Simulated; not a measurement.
I need vertical energies of changing the electron count of C2H5BrSi, SMILES [SiH3]C=CBr. Use the program through its Python package. Use (for the species named): PBE, def2-SVPD basis, multiplicity 1.

```xyz
9

Si   -0.4836    1.2077   -0.0664
C    -0.1542   -0.4766    0.3820
C     0.7354   -1.2465   -0.2180
Br    1.1885   -2.9882    0.3031
H    -0.2894    2.1395    1.0626
H     0.3311    1.6939   -1.2097
H    -1.9271    1.3633   -0.4815
H    -0.7080   -0.8353    1.1990
H     1.3958   -0.9042   -0.9882
```

Script `ip_c2h5brsi.py`:
```python
"""Vertical ionisation energy of C2H5BrSi."""

import dft as az


def single_point(molecule, charge=0, unpaired=0):
    calc = (
        molecule.calculation()
        .basis(gaussian="def2-SVPD")
        .functional("pbe")
        .scf(lower_state_search="light")
    )
    if charge:
        calc = calc.charge(charge)
    if unpaired:
        calc = calc.spin("collinear", total=unpaired)
    report = calc.run().report
    if report["published_state_doubts"]:
        print("  doubts:", report["published_state_doubts"])
    return report["free_energy_ev"]

geometry_ang = [
    ("Si", [-0.4836, 1.2077, -0.0664]),
    ("C", [-0.1542, -0.4766, 0.382]),
    ("C", [0.7354, -1.2465, -0.218]),
    ("Br", [1.1885, -2.9882, 0.3031]),
    ("H", [-0.2894, 2.1395, 1.0626]),
    ("H", [0.3311, 1.6939, -1.2097]),
    ("H", [-1.9271, 1.3633, -0.4815]),
    ("H", [-0.708, -0.8353, 1.199]),
    ("H", [1.3958, -0.9042, -0.9882]),
]
geometry = az.Crystal.molecule()
for symbol, xyz in geometry_ang:
    geometry = geometry.atom(symbol, xyz)

# delta-SCF style differences, no relaxation
parent = single_point(geometry, 0, 0)
cation = single_point(geometry, 1, 1)
print(f"E(N)   = {parent:.5f} eV")
print(f"E(N-1) = {cation:.5f} eV  (1 unpaired)")
print(f"vertical ionisation energy {cation - parent:.3f} eV")
```

```console
$ python ip_c2h5brsi.py
E(N)   = -80048.47928 eV
E(N-1) = -80039.11591 eV  (1 unpaired)
vertical ionisation energy 9.363 eV
```

At this unrelaxed geometry removing an electron costs 9.36 eV.

What to keep in mind:
- The settings weren't tested for convergence.
- The geometry is a force-field or estimated start, not a minimum of this method, and the basis set is short of its limit. All parts are taken at fixed geometry, without zero-point energy. At an unrelaxed start these energies can be a whole eV from those at the minimum, and a small affinity can change sign.
- The whole script took 19 s on 1 thread of Arm Neoverse V1, on a shared host, peak memory 0.35 GiB.
